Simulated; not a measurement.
# BaTaO3: from a guess to a relaxed structure

The task: take a trial cell of BaTaO3 to zero force and stress.

Computed with an electronic-structure code (DFT PBE, scalar-relativistic, plane waves, PAW, unless a step's input says otherwise).

### 1 The system as given

The structure is hexagonal, space group P-6m2 (No. 187). Conventional cell: a = 4.243 Å, b = 4.243 Å, c = 6.064 Å, α = 90.00°, β = 90.00°, γ = 120.00°. Ba (site symmetry -6m2) is surrounded by 2 O at 2.15 Å and 3 Ta at 2.45 Å. Ta (site symmetry -6m2) has 3 Ba at 2.45 Å as nearest neighbours. O (site symmetry 3m) is surrounded by 1 O at 1.76 Å and 1 Ba at 2.15 Å. O (site symmetry -6m2) has 6 O at 2.60 Å as nearest neighbours.

Coordinates:

```xyz
5
Lattice="4.2428 0.0000 0.0000 -2.1214 3.6744 0.0000 0.0000 0.0000 6.0637" Properties=species:S:1:pos:R:3 pbc="T T T"
Ba    2.1214    1.2248    3.0319
Ta    0.0000    0.0000    3.0319
O     2.1214    1.2248    0.8813
O     2.1214    1.2248    5.1824
O     0.0000    2.4496    0.0000
```

The cell is invented: random cell by space group and Wyckoff sites (P-6m2, No. 187). Lengths come from tabulated atomic sizes and are only a guess.

### 2 A first look at the guess

The input, input.yaml:

```yaml
crystal:
  lattice:
    - [4.24282478, 0.0, 0.0]
    - [-2.12141239, 3.67439404, 0.0]
    - [0.0, 0.0, 6.0637308]
  atoms:
    - { symbol: Ba, position: [0.66666667, 0.33333333, 0.5] }
    - { symbol: Ta, position: [0.0, 0.0, 0.5] }
    - { symbol: O, position: [0.66666667, 0.33333333, 0.14534439] }
    - { symbol: O, position: [0.66666667, 0.33333333, 0.85465561] }
    - { symbol: O, position: [0.33333333, 0.66666667, 0.0] }
basis:
  ecutwfc: 420
kpoints:
  mp_grid: { grid: [6, 6, 4] }
hamiltonian:
  xc: pbe
scf:
  occupations: { method: gaussian, width: 0.1 }
  lower_state_search: "off"
output:
  forces: true
  stress: true
  eigenvalues: true
```

Started as:

```
dft run input.yaml --threads 1 --pin off --max-ram 2560MiB --backend cpu --events-out ev --progress --plain --runs-dir out
```

Log, shortened:

```text
Warning: RAYON_NUM_THREADS=1 ignored (pool sized by the plan → 1); use --threads N
[...]
Pseudopotentials: kind: paw
Pseudopotential: Ba, paw, valence charge 10, recommended cutoff 420 eV (normal), Ba.paw
Pseudopotential: Ta, paw, valence charge 13, recommended cutoff 420 eV (normal), Ta.paw
Pseudopotential: O, paw, valence charge 6, recommended cutoff 420 eV (normal), O.paw
Functional definition: PBE
[...]
Crystal: 5 atoms, lattice volume = 94.532 Å³
Basis set: ecut = 420 eV, 1863 PW (Γ), exchange–correlation on 60×60×90 points (8 copies of the dense FFT grid, shifted against one another)
Bands: 26, of which v1, the nominal top of the filled ones, is band 21 counted from 1 (20 counted from 0)
Symmetry: 12 space group operations
[...]
SCF converged after 12 iterations
Free energy (F): -17563.971215 eV
[...]
E sigma→0 (E₀):  -17563.952711 eV
Entropy (-TS):   -0.037007 eV (-7.401 meV/atom)
Fermi energy:    7.207410 eV
[...]
--- Forces (eV/Å), atoms counted from 1 ---
  atom   1  Ba     0.00000000    -0.00000000     0.00000000
  atom   2  Ta     0.00000000    -0.00000000     0.00000000
  atom   3  O     -0.00000000    -0.00000000    -1.73817805
  atom   4  O      0.00000000    -0.00000000     1.73817805
  atom   5  O     -0.00000000    -0.00000000     0.00000000
[...]
--- Stress (GPa, compression-positive) ---
       19.171275       0.000000       0.000000
       -0.000000      19.171275       0.000000
        0.000000       0.000000     -11.176452
  P = ⅓ Tr σ = 9.0554 GPa (90.554 kbar)
--- Band table (eV; the first three rows and the last of 21) ---
[... band rows left out ...]
[...]
```

Wall time 3.4 s (1 thread of Intel Xeon 6975P-C (Granite Rapids), shared host); peak memory 0.38 GiB.

From the probe: pressure 9.1 GPa, largest force 1.74 eV/Å, gap on this mesh none (metal). A cheap, loose relaxation comes first.

### 3 Spin check on a coarse mesh

input.yaml, as its differences from that of step 2:

```diff
@@ -7,3 +7,3 @@
     - { symbol: Ba, position: [0.66666667, 0.33333333, 0.5] }
-    - { symbol: Ta, position: [0.0, 0.0, 0.5] }
+    - { symbol: Ta, position: [0.0, 0.0, 0.5], spin: 1.0 }
     - { symbol: O, position: [0.66666667, 0.33333333, 0.14534439] }
@@ -24 +24,4 @@
   eigenvalues: true
+  populations: true
+magnetization:
+  spin_polarized: true
```

Started as:

```
dft run input.yaml --threads 1 --pin off --max-ram 2560MiB --backend cpu --events-out ev --progress --plain --runs-dir out
```

Log:

```text
[... 60 lines left out ...]
SCF 1 converged in 27 iterations: F = -17564.741135 eV  dr2 = 2.49e-8
SCF converged after 27 iterations
Magnetization: 0.4606 μB (20.7303 up, 20.2697 down)
Absolute magnetization: 4.2871 μB (∫|ρ↑−ρ↓|, with the PAW one-centre terms)
Spin contamination: 1.9007 ħ² per cell (⟨S²⟩ above its minimum at these occupations)
Per-site moments (μB) at R_I (Å): [(0.07352086805599745, 0.8870961601217875), (1.1327879347033936, 1.0104583614518416), (-0.08335888550576326, 0.7270966347564249), (-0.08335888550576347, 0.7270966347564249), (-1.663660348225525, 1.0738684646158811)]
Free energy (F): -17564.741135 eV
Harris-Foulkes:  -17564.741135 eV  (|F-HF|=1.57e-8)
Internal energy: -17564.714038 eV  (E = F + TS)
E sigma→0 (E₀):  -17564.727586 eV
Entropy (-TS):   -0.027097 eV (-5.419 meV/atom)
Fermi energy:    7.438551 eV
--- Per-component energies (eV) ---
  E_band       = -320.067150
  E_kinetic    = 1061.169271
  E_local      = -2508.229848  (includes V_loc(G=0)·N_el)
  E_nonlocal   = 225.573692
  E_hartree    = 887.408996
  E_xc         = -604.913656
  E_vxc        = -618.604578  (∫ρ·V_xc dr)
  E_paw        = -14096.551675  (= ΣΔE_a)
  E_vpaw       = -254.803422  (= ΣTr[D̂ρ^β])
  E_aug_tail   = 0.006960  (compensation charges beyond the density's cutoff)
  E_ewald      = -2529.177778
  E_smearing   = -0.027097  (= −TS)
  E_closure    = 0.000000  (closes the sum)
  Σ components = -17564.741135   (vs F -17564.741135, Δ=0.00e0)
--- Forces (eV/Å), atoms counted from 1 ---
  atom   1  Ba     0.00000000    -0.00000000     0.00000000
  atom   2  Ta    -0.00000000     0.00000000     0.00000000
  atom   3  O     -0.00000000    -0.00000000    -1.68105026
  atom   4  O     -0.00000000    -0.00000000     1.68105026
  atom   5  O      0.00000000    -0.00000000     0.00000000
  max |Σ_I F_I| component: 1.39e-16 eV/Å
--- Stress (GPa, compression-positive) ---
       22.795942      -0.000000       0.000000
       -0.000000      22.795942       0.000000
        0.000000       0.000000      -7.094780
  P = ⅓ Tr σ = 12.8324 GPa (128.324 kbar)
--- Band table (eV; the first three rows and the last of 42) ---
  k-point 0 ↑: bands = ["-61.0498", "-28.0124", "-28.0124", "-27.9265", "-20.1022", "-11.1124", "-10.1268", "-7.3863", "-5.9588", "-5.9588", "-2.8520", "1.8043", "4.4361", "4.4361", "5.2003", "5.2003", "5.6141", "6.4662", "7.1445", "7.1445", "7.5080", "7.6829", "7.6829", "9.1510", "9.1510", "9.6983"]
  k-point 1 ↑: bands = ["-61.0498", "-28.0124", "-28.0124", "-27.9265", "-20.0984", "-11.6007", "-9.2750", "-7.3984", "-5.9573", "-5.9573", "-3.8770", "3.1039", "4.1418", "4.1418", "5.3044", "5.6809", "5.6809", "6.8781", "6.8863", "6.8863", "7.4094", "7.8503", "7.8503", "9.1097", "9.1097", "9.1806"]
  k-point 2 ↑: bands = ["-61.0498", "-28.0124", "-28.0124", "-27.9265", "-20.0947", "-11.8745", "-8.4813", "-7.4385", "-5.9558", "-5.9558", "-4.8418", "3.9603", "3.9603", "4.7395", "5.0548", "6.2997", "6.2997", "6.4256", "6.4256", "6.4258", "7.5998", "7.9742", "7.9742", "8.7211", "9.0643", "9.0643"]
  k-point 20 ↓: bands = ["-60.3800", "-27.3305", "-27.1660", "-26.8644", "-19.4553", "-11.9246", "-10.4453", "-8.5896", "-6.0820", "-5.1678", "-4.8812", "2.7557", "3.7872", "4.1017", "4.1288", "4.8173", "5.1285", "5.5923", "5.7174", "6.5735", "7.1808", "7.5949", "8.2921", "9.2804", "9.4138", "9.8621"]
--- Löwdin populations: 5 sites ---
  site symbol       q [e]    m [muB]
     0     Ba      7.5846     0.1078
     1     Ta     13.2816     2.1369
     2      O      6.5664    -0.0982
     3      O      6.5664    -0.0982
     4      O      6.1626    -1.7462
  spilling = 0.020448 (of n_electrons = 41.000000)
```

Wall time 15 s (1 thread of Intel Xeon 6975P-C (Granite Rapids), shared host); peak memory 0.44 GiB.

By site:

| atom | moment in the atom's sphere (μB) | Löwdin electrons |
| --- | --- | --- |
| Ba1 | 0.07 | 7.58 |
| Ta2 | 1.13 | 13.28 |
| O3 | -0.08 | 6.57 |
| O4 | -0.08 | 6.57 |
| O5 | -1.66 | 6.16 |

The Löwdin counts miss 0.84 of the 41 electrons, which the atomic orbitals do not span, so they are no charges.

The same cell is solved with trial moments on Ta. The largest site moment that stays is 1.66 μB and the cell's total 0.46 μB. The workflow keeps spin only above 0.25 μB on a site, so spin is kept from here on.

(Continued in part 2 of 4.)
